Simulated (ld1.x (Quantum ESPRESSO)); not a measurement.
# A PAW potential for gold, from input to tests, part 2 of 2

Task: generate the file, and judge it by its errors in other configurations, its logarithmic derivatives, its ghosts and its cutoff.

ld1.x (Quantum ESPRESSO) 7.5; PBEsol, scalar-relativistic. The steps go on from the part before.

**3. Testing the new file in other configurations**

Input file Au.test.in:

```
 &input
   title='Au', zed=79., rel=1, dft='PBESOL', iswitch=2,
   config='[Xe] 4f14 5d10 6s0 6p1'
 /
 &test
   file_pseudo='Au.UPF', nconf=8,
   configts(1)='5s2 5p6 5d10 6s0 6p1',
   configts(2)='5s2 5p6 5d10 6s1 6p0',
   configts(3)='5s2 5p6 5d10 6s0 6p0',
   configts(4)='5s2 5p6 5d9 6s0 6p0',
   configts(5)='5s2 5p6 5d9 6s2 6p0',
   configts(6)='5s1 5p6 5d10 6s1 6p0',
   configts(7)='5s2 5p6 5d9 6s1 6p0',
   configts(8)='5s2 5p6 5d10 6s0.5 6p0'
 /
```

Started as:

```bash
$ ld1.x < Au.test.in > Au.test.out
```

Au.test.out, the pseudopotential blocks:

```text
     ---------------------- Testing the pseudopotential ----------------------

     Au
     scalar relativistic calculation

     atomic number is 79.00   valence charge is 19.00
     dft =SLA  PW   PSX  PSC   lsd =0 sic =0 latt =0  beta=0.20 tr2=1.0E-14
     mesh =1279 r(mesh) = 100.03820 xmin = -7.00 dx = 0.01250

     n l     nl             e AE (Ry)        e PS (Ry)    De AE-PS (Ry)
     1 0     5S   1( 2.00)       -8.13164       -8.13163       -0.00001
     2 1     5P   1( 6.00)       -4.55917       -4.55916       -0.00001
     3 2     5D   1(10.00)       -0.66373       -0.66372       -0.00000
     2 0     6S   1( 0.00)       -0.54287       -0.54286       -0.00001
     3 1     6P   1( 1.00)       -0.13269       -0.13269       -0.00000

     eps = 5.2E-15  iter = 71

     Etot =  -38012.838304 Ry,  -19006.419152 Ha, -517191.012703 eV
     Etotps =  -951.546678 Ry,    -475.773339 Ha,  -12946.452094 eV

     Ekin =     461.351112 Ry,     230.675556 Ha,    6277.001650 eV
     Encl =    -929.672171 Ry,    -464.836086 Ha,  -12648.834264 eV
     Ehrt =     230.671170 Ry,     115.335585 Ha,    3138.441154 eV
     Ecxc =    -713.896789 Ry,    -356.948395 Ha,   -9713.060633 eV
     (Ecc =     -31.335615 Ry,     -15.667808 Ha,    -426.342762 eV)

     ---------------------- End of pseudopotential test ----------------------

     ---------------------- Testing the pseudopotential ----------------------

     Au
     scalar relativistic calculation

     atomic number is 79.00   valence charge is 19.00
     dft =SLA  PW   PSX  PSC   lsd =0 sic =0 latt =0  beta=0.20 tr2=1.0E-14
     mesh =1279 r(mesh) = 100.03820 xmin = -7.00 dx = 0.01250

     n l     nl             e AE (Ry)        e PS (Ry)    De AE-PS (Ry)
     1 0     5S   1( 2.00)       -7.96994       -7.97023        0.00029
     2 1     5P   1( 6.00)       -4.39553       -4.39574        0.00022
     3 2     5D   1(10.00)       -0.50724       -0.50745        0.00021
     2 0     6S   1( 1.00)       -0.42628       -0.42611       -0.00017
     3 1     6P   1( 0.00)       -0.05160       -0.05149       -0.00011

     eps = 2.1E-15  iter = 29

     Etot =  -38013.230814 Ry,  -19006.615407 Ha, -517196.353068 eV
     Etotps =  -951.939286 Ry,    -475.969643 Ha,  -12951.793802 eV
     dEtot_ae =      -0.392510 Ry
     dEtot_ps =      -0.392608 Ry,   Delta E=       0.000099 Ry

     Ekin =     461.578234 Ry,     230.789117 Ha,    6280.091799 eV
     Encl =    -933.147046 Ry,    -466.573523 Ha,  -12696.112347 eV
     Ehrt =     233.693741 Ry,     116.846871 Ha,    3179.565326 eV
     Ecxc =    -714.064215 Ry,    -357.032107 Ha,   -9715.338579 eV
     (Ecc =     -31.335615 Ry,     -15.667808 Ha,    -426.342762 eV)

     ---------------------- End of pseudopotential test ----------------------

     ---------------------- Testing the pseudopotential ----------------------

     Au
     scalar relativistic calculation

     atomic number is 79.00   valence charge is 19.00
     dft =SLA  PW   PSX  PSC   lsd =0 sic =0 latt =0  beta=0.20 tr2=1.0E-14
     mesh =1279 r(mesh) = 100.03820 xmin = -7.00 dx = 0.01250

     n l     nl             e AE (Ry)        e PS (Ry)    De AE-PS (Ry)
     1 0     5S   1( 2.00)       -8.59552       -8.59628        0.00077
     2 1     5P   1( 6.00)       -5.02497       -5.02560        0.00063
     3 2     5D   1(10.00)       -1.12868       -1.12831       -0.00037
     2 0     6S   1( 0.00)       -0.97196       -0.97214        0.00018
     3 1     6P   1( 0.00)       -0.48608       -0.48611        0.00003

     eps = 8.7E-15  iter = 16

     Etot =  -38012.537066 Ry,  -19006.268533 Ha, -517186.914143 eV
     Etotps =  -951.245284 Ry,    -475.622642 Ha,  -12942.351422 eV
     dEtot_ae =       0.301239 Ry
     dEtot_ps =       0.301394 Ry,   Delta E=      -0.000155 Ry

     Ekin =     460.641463 Ry,     230.320732 Ha,    6267.346387 eV
     Encl =    -920.284558 Ry,    -460.142279 Ha,  -12521.109288 eV
     Ehrt =     222.057159 Ry,     111.028580 Ha,    3021.241567 eV
     Ecxc =    -713.659348 Ry,    -356.829674 Ha,   -9709.830088 eV
     (Ecc =     -31.335615 Ry,     -15.667808 Ha,    -426.342762 eV)

     ---------------------- End of pseudopotential test ----------------------

     ---------------------- Testing the pseudopotential ----------------------

     Au
     scalar relativistic calculation

     atomic number is 79.00   valence charge is 19.00
     dft =SLA  PW   PSX  PSC   lsd =0 sic =0 latt =0  beta=0.20 tr2=1.0E-14
     mesh =1279 r(mesh) = 100.03820 xmin = -7.00 dx = 0.01250

     n l     nl             e AE (Ry)        e PS (Ry)    De AE-PS (Ry)
     1 0     5S   1( 2.00)       -9.56027       -9.55971       -0.00056
     2 1     5P   1( 6.00)       -5.97702       -5.97678       -0.00024
     3 2     5D   1( 9.00)       -2.01124       -2.01314        0.00191
     2 0     6S   1( 0.00)       -1.67248       -1.67212       -0.00035
     3 1     6P   1( 0.00)       -1.06545       -1.06481       -0.00064

     eps = 6.5E-15  iter = 51

     Etot =  -38010.976112 Ry,  -19005.488056 Ha, -517165.676280 eV
     Etotps =  -949.683536 Ry,    -474.841768 Ha,  -12921.102755 eV
     dEtot_ae =       1.862193 Ry
     dEtot_ps =       1.863142 Ry,   Delta E=      -0.000949 Ry

     Ekin =     459.511106 Ry,     229.755553 Ha,    6251.967101 eV
     Encl =    -902.166749 Ry,    -451.083375 Ha,  -12274.603933 eV
     Ehrt =     205.746347 Ry,     102.873173 Ha,    2799.321657 eV
     Ecxc =    -712.774240 Ry,    -356.387120 Ha,   -9697.787579 eV
     (Ecc =     -31.335615 Ry,     -15.667808 Ha,    -426.342762 eV)

     ---------------------- End of pseudopotential test ----------------------

     ---------------------- Testing the pseudopotential ----------------------

     Au
     scalar relativistic calculation

     atomic number is 79.00   valence charge is 19.00
     dft =SLA  PW   PSX  PSC   lsd =0 sic =0 latt =0  beta=0.20 tr2=1.0E-14
     mesh =1279 r(mesh) = 100.03820 xmin = -7.00 dx = 0.01250

     n l     nl             e AE (Ry)        e PS (Ry)    De AE-PS (Ry)
     1 0     5S   1( 2.00)       -8.18425       -8.18250       -0.00175
     2 1     5P   1( 6.00)       -4.59740       -4.59602       -0.00137
     3 2     5D   1( 9.00)       -0.65941       -0.66169        0.00228
     2 0     6S   1( 2.00)       -0.49323       -0.49258       -0.00065
     3 1     6P   1( 0.00)       -0.07741       -0.07705       -0.00036

     eps = 1.6E-15  iter = 26

     Etot =  -38013.107863 Ry,  -19006.553931 Ha, -517194.680231 eV
     Etotps =  -951.814963 Ry,    -475.907482 Ha,  -12950.102298 eV
     dEtot_ae =      -0.269558 Ry
     dEtot_ps =      -0.268285 Ry,   Delta E=      -0.001273 Ry

     Ekin =     462.416930 Ry,     231.208465 Ha,    6291.502845 eV
     Encl =    -930.875219 Ry,    -465.437609 Ha,  -12665.202563 eV
     Ehrt =     230.398974 Ry,     115.199487 Ha,    3134.737740 eV
     Ecxc =    -713.755649 Ry,    -356.877824 Ha,   -9711.140320 eV
     (Ecc =     -31.335615 Ry,     -15.667808 Ha,    -426.342762 eV)

     ---------------------- End of pseudopotential test ----------------------

     ---------------------- Testing the pseudopotential ----------------------

     Au
     scalar relativistic calculation

     atomic number is 79.00   valence charge is 19.00
     dft =SLA  PW   PSX  PSC   lsd =0 sic =0 latt =0  beta=0.20 tr2=1.0E-14
     mesh =1279 r(mesh) = 100.03820 xmin = -7.00 dx = 0.01250

     n l     nl             e AE (Ry)        e PS (Ry)    De AE-PS (Ry)
     1 0     5S   1( 1.00)       -9.02384       -9.04448        0.02064  !
     2 1     5P   1( 6.00)       -5.40154       -5.41493        0.01339  !
     3 2     5D   1(10.00)       -1.38058       -1.37832       -0.00226
     2 0     6S   1( 1.00)       -1.06936       -1.06956        0.00020
     3 1     6P   1( 0.00)       -0.54024       -0.54149        0.00125

     eps = 8.3E-15  iter = 22

     Etot =  -38004.755513 Ry,  -19002.377757 Ha, -517081.040725 eV
     Etotps =  -943.446732 Ry,    -471.723366 Ha,  -12836.246718 eV
     dEtot_ae =       8.082791 Ry
     dEtot_ps =       8.099946 Ry,   Delta E=      -0.017154 Ry

     Ekin =     445.135428 Ry,     222.567714 Ha,    6056.376030 eV
     Encl =    -892.364040 Ry,    -446.182020 Ha,  -12141.231283 eV
     Ehrt =     216.395242 Ry,     108.197621 Ha,    2944.207250 eV
     Ecxc =    -712.613362 Ry,    -356.306681 Ha,   -9695.598715 eV
     (Ecc =     -31.335615 Ry,     -15.667808 Ha,    -426.342762 eV)

     ---------------------- End of pseudopotential test ----------------------

     ---------------------- Testing the pseudopotential ----------------------

     Au
     scalar relativistic calculation

     atomic number is 79.00   valence charge is 19.00
     dft =SLA  PW   PSX  PSC   lsd =0 sic =0 latt =0  beta=0.20 tr2=1.0E-14
     mesh =1279 r(mesh) = 100.03820 xmin = -7.00 dx = 0.01250

     n l     nl             e AE (Ry)        e PS (Ry)    De AE-PS (Ry)
     1 0     5S   1( 2.00)       -8.83415       -8.83292       -0.00123
     2 1     5P   1( 6.00)       -5.24960       -5.24875       -0.00086
     3 2     5D   1( 9.00)       -1.30155       -1.30364        0.00209
     2 0     6S   1( 1.00)       -1.05805       -1.05750       -0.00055
     3 1     6P   1( 0.00)       -0.53816       -0.53756       -0.00060

     eps = 4.9E-15  iter = 36

     Etot =  -38012.337452 Ry,  -19006.168726 Ha, -517184.198260 eV
     Etotps =  -951.044885 Ry,    -475.522442 Ha,  -12939.624850 eV
     dEtot_ae =       0.500852 Ry
     dEtot_ps =       0.501793 Ry,   Delta E=      -0.000941 Ry

     Ekin =     461.333744 Ry,     230.666872 Ha,    6276.765342 eV
     Encl =    -917.506073 Ry,    -458.753037 Ha,  -12483.306073 eV
     Ehrt =     218.415052 Ry,     109.207526 Ha,    2971.688174 eV
     Ecxc =    -713.287607 Ry,    -356.643804 Ha,   -9704.772294 eV
     (Ecc =     -31.335615 Ry,     -15.667808 Ha,    -426.342762 eV)

     ---------------------- End of pseudopotential test ----------------------

     ---------------------- Testing the pseudopotential ----------------------

     Au
     scalar relativistic calculation

     atomic number is 79.00   valence charge is 19.00
     dft =SLA  PW   PSX  PSC   lsd =0 sic =0 latt =0  beta=0.20 tr2=1.0E-14
     mesh =1279 r(mesh) = 100.03820 xmin = -7.00 dx = 0.01250

     n l     nl             e AE (Ry)        e PS (Ry)    De AE-PS (Ry)
     1 0     5S   1( 2.00)       -8.27146       -8.27201        0.00055
     2 1     5P   1( 6.00)       -4.69904       -4.69949        0.00045
     3 2     5D   1(10.00)       -0.80784       -0.80779       -0.00005
     2 0     6S   1( 0.50)       -0.69146       -0.69145       -0.00001
     3 1     6P   1( 0.00)       -0.25666       -0.25657       -0.00009

     eps = 9.2E-15  iter = 21

     Etot =  -38012.952200 Ry,  -19006.476100 Ha, -517192.562334 eV
     Etotps =  -951.660613 Ry,    -475.830307 Ha,  -12948.002260 eV
     dEtot_ae =      -0.113896 Ry
     dEtot_ps =      -0.113935 Ry,   Delta E=       0.000039 Ry

     Ekin =     461.186256 Ry,     230.593128 Ha,    6274.758669 eV
     Encl =    -926.981717 Ry,    -463.490858 Ha,  -12612.228766 eV
     Ehrt =     228.003394 Ry,     114.001697 Ha,    3102.144209 eV
     Ecxc =    -713.868546 Ry,    -356.934273 Ha,   -9712.676372 eV
     (Ecc =     -31.335615 Ry,     -15.667808 Ha,    -426.342762 eV)

     ---------------------- End of pseudopotential test ----------------------
```

Excitation and ionisation energies from 5s2 5p6 5d10 6s0 6p1, with the error of the potential.

| valence configuration | charge | ΔE all-electron (eV) | error AE − PS (meV) |
| --- | --- | --- | --- |
| 5s2 5p6 5d10 6s1 6p0 | 0 | -5.340 | +1.3 |
| 5s2 5p6 5d10 6s0 6p0 | +1 | 4.099 | -2.1 |
| 5s2 5p6 5d9 6s0 6p0 | +2 | 25.336 | -13 |
| 5s2 5p6 5d9 6s2 6p0 | 0 | -3.668 | -17 |
| 5s1 5p6 5d10 6s1 6p0 | +1 | 109.972 | -233 |
| 5s2 5p6 5d9 6s1 6p0 | +1 | 6.814 | -13 |
| 5s2 5p6 5d10 6s0.5 6p0 | +0.5 | -1.550 | +0.5 |

**4. Logarithmic derivatives**

Taken from the files of the generation run. The phase is arctan(r·u′/u) with u = r·R, unwrapped, with energies in Ry. A pole is an energy at which the radial function vanishes at the test radius. The pseudo phase is shifted by a multiple of π to meet the all-electron one at the reference energy. Levels narrower than the energy grid can be missing from the poles. Left out: p, where the overlap operator is not positive , so their phases aren't trusted. The last column is the largest difference on the grid between −1 and +1 Ry.

| channel | radius (bohr) | reference (Ry) | poles AE | poles PS | window around the reference with phases within 0.05 rad (Ry) | largest difference near zero (rad) |
| --- | --- | --- | --- | --- | --- | --- |
| s | 2.46 | -0.54 | -8.14, 1.97 | -8.14, 1.95 | below 4.8 | 0.001 |
| d | 2.46 | -0.66 | -0.21 | -1.30, -0.21 | -1.2 to 2.2 | 0.003 |

Phases (rad) along the scan:

```
E (Ry)    d AE    d PS    s AE    s PS
-10.00   1.441   4.583   1.432   1.432
 -9.52   1.438   4.579   1.428   1.428
 -9.04   1.435   4.576   1.422   1.422
 -8.56   1.431   4.572   1.414   1.414
 -8.08   1.426   4.568  -1.678  -1.678
 -7.60   1.422   4.563  -1.726  -1.726
 -7.12   1.417   4.558  -1.736  -1.736
 -6.64   1.411   4.552  -1.744  -1.744
 -6.16   1.404   4.545  -1.753  -1.753
 -5.68   1.397   4.538  -1.763  -1.763
 -5.20   1.389   4.529  -1.775  -1.775
 -4.72   1.379   4.519  -1.789  -1.789
 -4.24   1.367   4.507  -1.806  -1.806
 -3.76   1.352   4.492  -1.828  -1.828
 -3.28   1.334   4.473  -1.857  -1.857
 -2.80   1.308   4.448  -1.897  -1.897
 -2.32   1.270   4.409  -1.956  -1.956
 -1.84   1.204   4.339  -2.056  -2.057
 -1.36   1.034   4.131  -2.255  -2.256
 -0.88  -0.108  -0.104  -2.756  -2.756
 -0.40  -1.464  -1.463  -3.718  -3.718
  0.08  -1.665  -1.665  -4.271  -4.271
  0.56  -1.761  -1.761  -4.489  -4.489
  1.04  -1.843  -1.841  -4.599  -4.599
  1.52  -1.944  -1.936  -4.667  -4.668
  2.00  -2.103  -2.079  -4.715  -4.717
  2.48  -2.429  -2.342  -4.754  -4.757
  2.96  -3.153  -2.899  -4.789  -4.794
  3.44  -3.923  -3.671  -4.824  -4.831
  3.92  -4.277  -4.126  -4.862  -4.874
  4.40  -4.441  -4.340  -4.907  -4.930
  4.88  -4.533  -4.455  -4.966  -5.016
```

**5. Plane-wave convergence, by spherical Bessel functions**

This step uses the generator's waves and projectors in a separate script. Basis: spherical Bessel functions vanishing at 20 bohr, q² up to the cutoff; potential fixed at the reference.

No cutoffs are read. The overlap operator is not positive in p (lowest eigenvalue -0.061), so the test is not defined there. Ghost test: ghost state, bound below the all-electron valence or empty levels of the same l: d at -17.6 eV (p not tested).

**6. What came out**

This closing draws on all 2 parts.

| quantity | value |
| --- | --- |
| cutoffs | not determined |
| bound ghosts | d at -17.62 eV |
| largest test error (AE − PS) | -233 meV, for 5s1 5p6 5d10 6s1 6p0 |
| largest phase difference near zero energy, channels read | 0.003 rad |
| lowest eigenvalue of the overlap (Bessel basis) | -0.061 (p) |

What this shows: It has a bound ghost (d), a state that the atom doesn't have, and that rules the file out. The overlap operator is not positive definite in p, so a plane-wave run would break down once the basis is large enough. The worst unpolarised test, 5s1 5p6 5d10 6s1 6p0, is off by 233 meV on 110.0 eV; by total energies transferability rates as fair for so large an energy. That test lies far up in energy; among those under 40 eV, nearer to bonding, the largest error is 17 meV. No cutoffs are read. Near zero energy the phases of the channels with partial waves that could be evaluated agree within 0.003 rad. The pseudo curves have a pole with no partner nearby in the atom's: d at -1.30 Ry. 

Run time: the calculation behind this needed 3.4 s of wall time on one thread of Intel Xeon 6975P-C. The machine was shared, so the time is rough.
